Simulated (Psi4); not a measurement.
# AgH (SMILES [AgH]): BP86/def2-TZVP (core potential, sweep point 3)

What is the vertical ionisation energy of AgH at BP86/def2-TZVP (core potential, sweep point 3)? 

The calculation is run with Psi4 1.11.

### Step 1. The molecule

AgH has 2 atoms, charge 0, and is taken as a singlet. As SMILES, `[AgH]`. The bond length is the measured one.

Bond lengths: Ag1–H2 1.618 Å.

### Step 2. The energy at BP86/def2-TZVP (core potential, sweep point 3)

input.inp

```
memory 1.6 GB

molecule molecule1 {
  0 1
  Ag     0.00000000     0.00000000     0.00000000
  H      0.00000000     0.00000000     3.05776584
  units bohr
  symmetry c1
}

set basis def2-TZVP
set puream true
set scf_type pk
set dft_radial_points 99
set dft_spherical_points 590

energy_value, wavefunction = energy('bp86', return_wfn=True)
print_variables()
```

Launch:

```console
$ psi4 -i input.inp -o input.out -n 1
```

input.out:

```text
[...]
    !!!  WARNING: ECP capability is in beta. Please check occupations closely.  !!!
[...]
  Running in c1 symmetry.
[...]
  Nuclear repulsion =    6.213687049365428
[...]
  Multiplicity = 1
[...]
  Nalpha       = 10
  Nbeta        = 10
[...]
    Number of basis functions: 46
[...]
   @RKS iter   1:  -147.62392737960272   -2.19517e-01   6.50167e-03 DIIS/ADIIS
[...]
   @RKS iter   8:  -147.67766650233284   -2.21077e-08   3.88217e-07 DIIS
[...]
    Orbital Energies [Eh]
    ---------------------
    Doubly Occupied:
       1A     -3.587677     2A     -2.223908     3A     -2.212535
       4A     -2.212535     5A     -0.348894     6A     -0.293328
       7A     -0.293328     8A     -0.282825     9A     -0.282825
      10A     -0.221921
[...]
  @RKS Final Energy:  -147.67766650233284
   => Energetics <=
    Nuclear Repulsion Energy =              6.2136870493654284
    One-Electron Energy =                -273.6662753201028409
    Two-Electron Energy =                 134.3243414842483503
    DFT Exchange-Correlation Energy =     -14.5494197158437686
    Empirical Dispersion Energy =           0.0000000000000000
    VV10 Nonlocal Energy =                  0.0000000000000000
    Total Energy =                       -147.6776665023328405
[...]
 Multipole Moments:
 ------------------------------------------------------------------------------------
     Multipole            Electronic (a.u.)      Nuclear  (a.u.)        Total (a.u.)
 ------------------------------------------------------------------------------------
 L = 1.  Multiply by 2.5417464519 to convert [e a0] to [Debye]
 Dipole X            :          0.0000013            0.0000000            0.0000013
 Dipole Y            :          0.0000004            0.0000000            0.0000004
 Dipole Z            :         -3.4102881            2.4866214           -0.9236667
 Magnitude           :                                                    0.9236667
[...]
```

It took 4.8 s on 1 thread of Intel Xeon Platinum 8259CL at 2.50GHz (Skylake/Cascade Lake), shared host; peak memory 0.35 GiB.

### Step 3. The doublet cation at the same level

calc.in

```
memory 1600 MB

molecule {
  1 2
  Ag     0.00000000     0.00000000     0.00000000
  H      0.00000000     0.00000000     3.05776584
  units bohr
  symmetry c1
}

set basis def2-TZVP
set reference uks
set puream true
set scf_type pk
set dft_radial_points 99
set dft_spherical_points 590
set maxiter 150

E = energy("bp86")
print_variables()
```

Launch:

```console
$ psi4 calc.in calc.out -n 1
```

calc.out:

```text
[...]
    !!!  WARNING: ECP capability is in beta. Please check occupations closely.  !!!
[...]
  Running in c1 symmetry.
[...]
  Nuclear repulsion =    6.213687049365428
[...]
  Multiplicity = 2
[...]
  Nalpha       = 10
  Nbeta        = 9
[...]
    Number of basis functions: 46
[...]
   @UKS iter   1:  -147.18745406960468    2.16956e-01   1.15325e-02 ADIIS/DIIS
[...]
   @UKS iter   9:  -147.32154655401732   -1.94251e-09   2.01052e-07 DIIS
[...]
   @S^2 Observed:                7.544404037E-01
[...]
    Orbital Energies [Eh]
    ---------------------
    Alpha Occupied:
       1A     -3.917171     2A     -2.560585     3A     -2.538671
       4A     -2.538671     5A     -0.684358     6A     -0.616154
       7A     -0.616154     8A     -0.606352     9A     -0.606352
      10A     -0.535499
    Alpha Virtual:
      11A     -0.366212    12A     -0.249138    13A     -0.249138
      14A     -0.120522    15A     -0.105036    16A     -0.032805
      17A     -0.017746    18A     -0.017746    19A      0.101186
      20A      0.101186    21A      0.126125    22A      0.126125
      23A      0.150868    24A      0.258181    25A      1.017738
[...]
  @UKS Final Energy:  -147.32154655401732
   => Energetics <=
    Nuclear Repulsion Energy =              6.2136870493654284
    One-Electron Energy =                -267.2214274916007071
    Two-Electron Energy =                 127.9956062976297346
    DFT Exchange-Correlation Energy =     -14.3094124094117809
    Empirical Dispersion Energy =           0.0000000000000000
    VV10 Nonlocal Energy =                  0.0000000000000000
    Total Energy =                       -147.3215465540173170
[...]
 Multipole Moments:
 ------------------------------------------------------------------------------------
     Multipole            Electronic (a.u.)      Nuclear  (a.u.)        Total (a.u.)
 ------------------------------------------------------------------------------------
 L = 1.  Multiply by 2.5417464519 to convert [e a0] to [Debye]
 Dipole X            :          0.0000000            0.0000000            0.0000000
 Dipole Y            :          0.0000000            0.0000000            0.0000000
 Dipole Z            :         -2.5213428            2.4866214           -0.0347213
 Magnitude           :                                                    0.0347213
[...]
```

Wall time 5.7 s (1 thread of Intel Xeon Platinum 8259CL at 2.50GHz (Skylake/Cascade Lake), shared host); peak memory 0.35 GiB.

### Step 4. What came out

Level: BP86/def2-TZVP (core potential, sweep point 3).

| quantity | value |
| --- | --- |
| singlet AgH: total energy | -147.67767 Eh |
| singlet AgH: dipole moment | 2.35 D |
| singlet AgH: HOMO energy | -6.04 eV |
| singlet AgH: LUMO energy | -3.01 eV |
| singlet AgH: HOMO–LUMO gap | 3.03 eV |
| doublet cation: total energy | -147.32155 Eh |
| doublet cation: HOMO energy (highest over α and β) | -14.57 eV |
| doublet cation: LUMO energy (lowest over α and β) | -13.38 eV |
| doublet cation: ⟨S²⟩ | 0.754 |
| vertical ionisation energy (to the doublet cation) | 9.691 eV |

**Reading.** The vertical ionisation energy comes to 9.69 eV (935 kJ/mol). −ε(HOMO) before ionisation, 6.04 eV, is 3.65 eV below this ionisation energy.
